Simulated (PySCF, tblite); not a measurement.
**1,2-divinylcyclobutene (C₈H₁₀): geometry, infrared bands and NMR shifts**

Wanted: the infrared bands and NMR shifts of 1,2-divinylcyclobutene (C₈H₁₀) (`C=CC1=C(C=C)CC1`), by calculation.

Programs: tblite 0.8.0 and PySCF 2.14.0, with density-fitted response routines of our own. Each step states its level of theory. These are calculated values for one molecule in the gas phase, unless marked as measured. Atoms are numbered from 0 throughout.

## 1. The starting structure

18 atoms, charge 0, multiplicity 1; geometry from: force field or distance geometry start.

Bonds of the start (Å): C0–C1 1.32, C1–C2 1.57, C2–C3 1.33, C3–C4 1.54, C4–C5 1.33, C3–C6 1.52, C6–C7 1.53, C7–C2 1.51, C0–H8 1.09, C0–H9 1.09, C1–H10 1.08, C4–H11 1.09, C5–H12 1.08, C5–H13 1.09, C6–H14 1.10, C6–H15 1.08, C7–H16 1.10, C7–H17 1.10.

## 2. Optimising the geometry with GFN2-xTB

What the job is given:

```
{"job": {"kind": "relax", "xc": "GFN2-xTB", "basis": "xTB"}, "charge": 0, "multiplicity": 1}
C     -2.722000     1.570200    -0.307900
C     -1.403600     1.485300    -0.263900
C     -0.650300     0.132300    -0.037400
C      0.641100    -0.191200     0.037100
C      1.955200     0.616300    -0.024000
C      3.158500     0.056800     0.081700
C      0.350600    -1.667400     0.242700
C     -1.131700    -1.283300     0.151900
H     -3.206700     2.530500    -0.456900
H     -3.372800     0.701000    -0.197700
H     -0.787800     2.368500    -0.364200
H      1.860300     1.686000    -0.184900
H      3.281000    -1.007600     0.249800
H      4.065600     0.662700     0.022100
H      0.640600    -2.084900     1.215600
H      0.693500    -2.342800    -0.533300
H     -1.662800    -1.733800    -0.699000
H     -1.717600    -1.492200     1.056900
```

Command:

```console
OMP_NUM_THREADS=1 python probes_run.py task.json out
```

The driver reads the jobs from task.json and runs them one after another.

Standard output:

```text
step      E/eV     max force
  0    -601.68055    3.552
  1    -601.93007    1.497
  2    -602.00812    0.729
  3    -602.06881    0.577
  4    -602.09152    0.440
  5    -602.11356    0.381
  6    -602.12874    0.265
  7    -602.14035    0.206
  8    -602.14522    0.134
  9    -602.14716    0.113
 10    -602.14823    0.110
 11    -602.14924    0.088
 12    -602.15036    0.085
 13    -602.15146    0.068
 14    -602.15217    0.054
 15    -602.15263    0.040
 16    -602.15306    0.050
 17    -602.15349    0.041
 18    -602.15379    0.033
 19    -602.15394    0.029
 20    -602.15406    0.027
 21    -602.15418    0.023
 22    -602.15429    0.023
 23    -602.15435    0.015
 24    -602.15438    0.011
 25    -602.15443    0.017
 26    -602.15452    0.032
 27    -602.15469    0.048
 28    -602.15496    0.054
 29    -602.15526    0.050
 30    -602.15552    0.035
 31    -602.15571    0.028
 32    -602.15584    0.022
 33    -602.15591    0.014
 34    -602.15593    0.009
```

The steps of the relaxation: (not every step is listed)

```csv
step,energy from step 0 (eV),largest force (eV/Å)
0,0.0000,3.5518
1,-0.2495,1.4966
2,-0.3276,0.7293
3,-0.3883,0.5771
4,-0.4110,0.4401
5,-0.4330,0.3812
6,-0.4482,0.2647
7,-0.4598,0.2061
8,-0.4647,0.1336
10,-0.4677,0.1098
12,-0.4698,0.0850
14,-0.4716,0.0536
16,-0.4725,0.0502
18,-0.4732,0.0328
20,-0.4735,0.0274
22,-0.4737,0.0226
24,-0.4738,0.0108
26,-0.4740,0.0320
28,-0.4744,0.0544
29,-0.4747,0.0496
30,-0.4750,0.0346
31,-0.4752,0.0280
32,-0.4753,0.0220
33,-0.4754,0.0144
34,-0.4754,0.0093
```

Close pairs (by a distance rule), those that changed most:

```csv
bond,before (Å),after (Å),change (Å)
C1–C2,1.565,1.429,-0.136
C3–C4,1.544,1.429,-0.114
C2–C3,1.333,1.360,+0.026
C5–H13,1.092,1.076,-0.016
C6–C7,1.534,1.549,+0.015
C0–H9,1.091,1.077,-0.014
C0–C1,1.322,1.333,+0.011
C7–H16,1.100,1.089,-0.011
```

The next job starts from the end point, and lists it.

## 3. Harmonic vibrations with GFN2-xTB

What the job is given:

```
{"job": {"kind": "ir", "xc": "GFN2-xTB", "basis": "xTB"}, "charge": 0, "multiplicity": 1}
C     -2.694447     1.500465    -0.296371
C     -1.364352     1.421973    -0.246347
C     -0.648918     0.200139    -0.050037
C      0.665134    -0.138140     0.037945
C      1.897230     0.583577    -0.027840
C      3.096227     0.012560     0.090680
C      0.371815    -1.604745     0.240311
C     -1.124765    -1.219245     0.140639
H     -3.205059     2.435914    -0.444991
H     -3.312173     0.624618    -0.188609
H     -0.761456     2.314878    -0.357200
H      1.815843     1.652399    -0.183117
H      3.198345    -1.048133     0.247986
H      4.007245     0.582525     0.035387
H      0.676721    -2.006786     1.205440
H      0.728817    -2.262370    -0.551139
H     -1.651805    -1.647198    -0.710787
H     -1.703160    -1.396111     1.046392
```

Standard output:

```text
mode    cm-1     km/mol
  1      86.4      0.24
  2     132.1      0.03
  3     145.2      0.00
  4     165.5      0.04
  5     222.5      1.43
  6     276.0      3.38
  7     372.9      0.13
  8     396.3      0.00
  9     577.3      0.36
 10     628.4      2.73
 11     637.9      0.25
 12     673.7      0.01
 13     756.6      0.03
 14     806.4      2.58
 15     869.2      0.01
 16     871.6     26.72
 17     987.8      0.02
 18     997.5      0.23
 19     999.1      3.69
 20    1000.7     28.35
 21    1008.9      0.00
 22    1028.0      2.96
 23    1033.6     10.15
 24    1041.5      0.06
 25    1133.2      0.01
 26    1197.2      4.77
 27    1204.1      0.63
 28    1274.6      3.28
 29    1274.8      2.28
 30    1293.3     12.49
 31    1350.4      0.46
 32    1398.9      0.09
 33    1422.9      2.53
 34    1449.7      0.01
 35    1463.2      2.00
 36    1626.8      0.63
 37    1640.6      0.39
 38    1650.9      8.77
 39    2977.1      0.08
 40    2995.6     72.83
 41    2999.9     37.85
 42    3001.5     48.11
 43    3046.3      2.99
 44    3051.2     70.68
 45    3106.4     19.96
 46    3106.7      8.50
 47    3134.1     11.39
 48    3134.7     86.24
```

Which atoms move in the most intense modes:

```csv
cm⁻¹,km/mol,atoms
872,26.7,"H8 27 %, H13 26 %, C0 11 %, C5 11 %"
1001,28.4,"H11 28 %, H10 28 %, H12 16 %, H9 16 %"
2996,72.8,"H17 32 %, H15 28 %, H16 16 %, H14 15 %"
3000,37.9,"H14 43 %, H15 26 %, H16 18 %"
3002,48.1,"H16 39 %, H17 30 %, H15 14 %, H14 12 %"
3051,70.7,"H10 47 %, H11 44 %"
3106,20.0,"H9 49 %, H8 27 %, H12 13 %"
3135,86.2,"H13 38 %, H12 21 %, H8 20 %, H9 10 %"
```

## 4. Chemical shifts: PBE0/pcSseg-1

Same as in step 3 but for these lines:

```diff
@@ -1,2 +1,2 @@
-{"job": {"kind": "ir", "xc": "GFN2-xTB", "basis": "xTB"}, "charge": 0, "multiplicity": 1}
+{"job": {"kind": "nmr", "xc": "PBE0", "basis": "pcSseg-1"}, "charge": 0, "multiplicity": 1}
 C     -2.694447     1.500465    -0.296371
```

With the program's defaults for keys left out, this is: GIAO PBE0/pcSseg-1 NMR shielding, non-relativistic, gas phase.

Standard output:

```text
coarse grid: 14888 points
cycle   1  E = -310.2713480199  dE =  1.181e+00  |g| = 3.955e-01  |ddm| = 4.121e+00
cycle   2  E = -310.2775533518  dE = -6.205e-03  |g| = 3.827e-01  |ddm| = 8.188e-01
cycle   3  E = -310.3167822968  dE = -3.923e-02  |g| = 2.871e-02  |ddm| = 4.057e-01
cycle   4  E = -310.3168400705  dE = -5.777e-05  |g| = 2.353e-02  |ddm| = 5.101e-02
cycle   5  E = -310.3169748390  dE = -1.348e-04  |g| = 5.974e-03  |ddm| = 2.753e-02
cycle   6  E = -310.3169830304  dE = -8.191e-06  |g| = 2.455e-03  |ddm| = 7.561e-03
final grid: 143384 points
cycle   7  E = -310.3664920230  dE = -3.975e-05  |g| = 8.859e-03  |ddm| = 4.912e-02
cycle   8  E = -310.3664838614  dE =  8.162e-06  |g| = 1.070e-02  |ddm| = 1.606e-02
cycle   9  E = -310.3665112783  dE = -2.742e-05  |g| = 1.980e-03  |ddm| = 9.036e-03
cycle  10  E = -310.3665123448  dE = -1.066e-06  |g| = 2.644e-04  |ddm| = 2.284e-03
cycle  11  E = -310.3665123598  dE = -1.506e-08  |g| = 1.166e-04  |ddm| = 3.878e-04
cycle  12  E = -310.3665123632  dE = -3.411e-09  |g| = 1.619e-05  |ddm| = 1.161e-04
cycle  13  E = -310.3665123633  dE = -6.094e-11  |g| = 3.289e-06  |ddm| = 1.922e-05
converged SCF energy = -310.3665123633

GIAO shielding tensors (ppm)
atom      isotropic    diamagn.    paramagn.     s11        s22        s33       span
  0 C       65.111     254.870    -189.759    -42.464     67.536    170.262    212.726
  1 C       50.828     253.666    -202.838    -66.240     51.176    167.547    233.787
  2 C       37.790     258.986    -221.196    -54.909     33.190    135.090    189.999
  3 C       37.794     258.991    -221.197    -54.906     33.249    135.039    189.944
  4 C       50.813     253.669    -202.856    -66.287     51.213    167.513    233.800
  5 C       65.120     254.872    -189.753    -42.473     67.583    170.249    212.722
  6 C      161.105     252.678     -91.573    147.516    167.364    168.434     20.918
  7 C      161.110     252.685     -91.575    147.529    167.373    168.429     20.900
  8 H       26.277      28.357      -2.080     24.265     25.339     29.226      4.960
  9 H       26.204      32.154      -5.950     23.242     24.984     30.387      7.145
 10 H       24.732      32.441      -7.709     22.711     23.059     28.426      5.715
 11 H       24.732      32.441      -7.709     22.710     23.056     28.428      5.718
 12 H       26.206      32.156      -5.950     23.242     24.985     30.390      7.149
 13 H       26.277      28.361      -2.085     24.263     25.340     29.226      4.962
 14 H       29.172      31.289      -2.117     25.486     27.691     34.339      8.853
 15 H       29.167      31.272      -2.105     25.475     27.686     34.340      8.864
 16 H       29.174      31.286      -2.112     25.488     27.692     34.343      8.855
 17 H       29.170      31.284      -2.115     25.474     27.696     34.339      8.865
```

Wall time 50 s (1 thread of Arm Neoverse N1, shared host); peak memory 0.84 GiB.

The references, computed at this level on geometries of the same kind, shield at (ppm): ¹H TMS 31.72, ¹³C TMS 186.9. Their shielding less the atom's gives the shift. The references are single molecules in the gas phase. Atoms listed in one row are averaged.

```csv
atoms,environment,σ (ppm),δ (ppm),δ scaled to CDCl3
"C2, C3",fully substituted alkene carbon,37.8,149.1,143.6
"C1, C4",alkene CH,50.8,136.1,130.9
"C0, C5",terminal =CH2 carbon,65.1,121.8,117.0
"C6, C7",allylic sp3 CH2,161.1,25.8,23.3
"H10, H11",hydrogen on an alkene CH,24.73,6.99,6.69
"H9, H12",hydrogen on a terminal =CH2 carbon,26.20,5.51,5.30
"H8, H13",hydrogen on a terminal =CH2 carbon,26.28,5.44,5.23
"H14, H15, H16, H17",hydrogen on an allylic sp3 CH2,29.17,2.55,2.51
```

The scaled column applies a straight-line fit of computed shieldings to shifts measured in CDCl3 (root-mean-square error 0.16 ppm for H, 1.9 ppm for C).

Charges from the same density, by scheme (e):

```csv
atoms,Mulliken,IAO,Hirshfeld,ESP fit
"C0, C5",-0.13,-0.31,-0.10,-0.31
"C1, C4",-0.15,-0.15,-0.05,-0.30
"C2, C3",-0.20,0.00,0.00,0.14
"C6, C7",-0.11,-0.27,-0.07,-0.24
```

Mayer bond orders: C0–C1 1.89, C1–C2 1.17, C2–C3 1.55, C3–C4 1.17, C4–C5 1.89, C3–C6 1.08, C6–C7 1.08, C7–C2 1.08.

Ring of atoms C2, C3, C6, C7: NICS(0) -0.1, NICS(1) -2.4, NICS(1)zz 0.3 ppm.

The fields below are evaluated on a grid from the run's orbitals.

Frontier orbitals at PBE0/pcSseg-1, with the share of their density that lies nearest to each atom:

```csv
orbital,energy (eV),lies on
HOMO,-6.05,4 C atoms about 18 % each
LUMO,-1.38,"4 C atoms about 16 % each; C1, C4 about 8 % each"
```

ELF in a plane through or near 14 of the atoms.

Ten even steps from '0' (0.00) to '9' (1.00):
```
0000000000000000000000000000
0000000000000000000000000000
0000000000000000000000000000
0000000001682002761000000000
0000254005998008995004520000
0004999306999109996029994000
0007999625997007995269997000
0003899274743003494739984000
0000256957176556716585520000
0000169754681773864569610000
0000699940261552620499960000
0000699910389338830299960000
0000179300351662430039710000
0000000001551881551000000000
0000000001465665641000000000
0000000000011111110000000000
0000000000000000000000000000
0000000000000000000000000000
0000000000000000000000000000
0000000000000000000000000000
```
The map spans 12.7 Å across and 9.3 Å up, centred on the molecule. Atoms in the plane (x, y in Å): C0 (3.0, 0.8), C1 (1.7, 1.0), C2 (0.7, 0.0), C3 (-0.7, 0.0), C4 (-1.7, 1.0), C5 (-3.0, 0.8), C6 (-0.8, -1.5), C7 (0.8, -1.5), H8 (3.7, 1.6), H9 (3.4, -0.2), H10 (1.3, 2.1), H11 (-1.3, 2.1), H12 (-3.4, -0.2), H13 (-3.7, 1.6).

On the surface of density 0.002 e/bohr³ the electrostatic potential runs from -0.69 V near C4 to 0.81 V near H10.

## 5. Results

| quantity | value |
| --- | --- |
| strongest single infrared mode (GFN2-xTB) | 3135 cm⁻¹, 86 km/mol |
| zero-point energy (GFN2-xTB) | 93.8 kcal/mol |
| ¹³C shifts against TMS (PBE0/pcSseg-1) | 149.1, 136.1, 121.8, 25.8 ppm |
| ¹H shifts against TMS (PBE0/pcSseg-1) | 6.99, 5.51, 5.44, 2.55 ppm |
| surface potential, least and greatest | -0.69 V and 0.81 V |

**Reading.** The optimisation took 34 steps and gained 0.475 eV; among the bonded pairs, C1–C2 changed most, from 1.565 to 1.429 Å. All 48 modes are real, so the xTB geometry is a minimum. Unscaled tight-binding wavenumbers are off by several per cent, some by more. Its intensities can rank the bands wrongly. H10, H11 (mean) (hydrogen on an alkene CH) lies farthest downfield among hydrogen, at 6.99 ppm; a vinylic proton, deshielded by the sp2 carbon and the C=C anisotropy. At PBE0/pcSseg-1: The largest span, 234 ppm, is at C1, C4, where the paramagnetic term is -203 ppm. At PBE0/pcSseg-1, counted by nearest atom on the grid, the HOMO lies on 4 C atoms about 18 % each, the LUMO on 4 C atoms about 16 % each; C1, C4 about 8 % each.
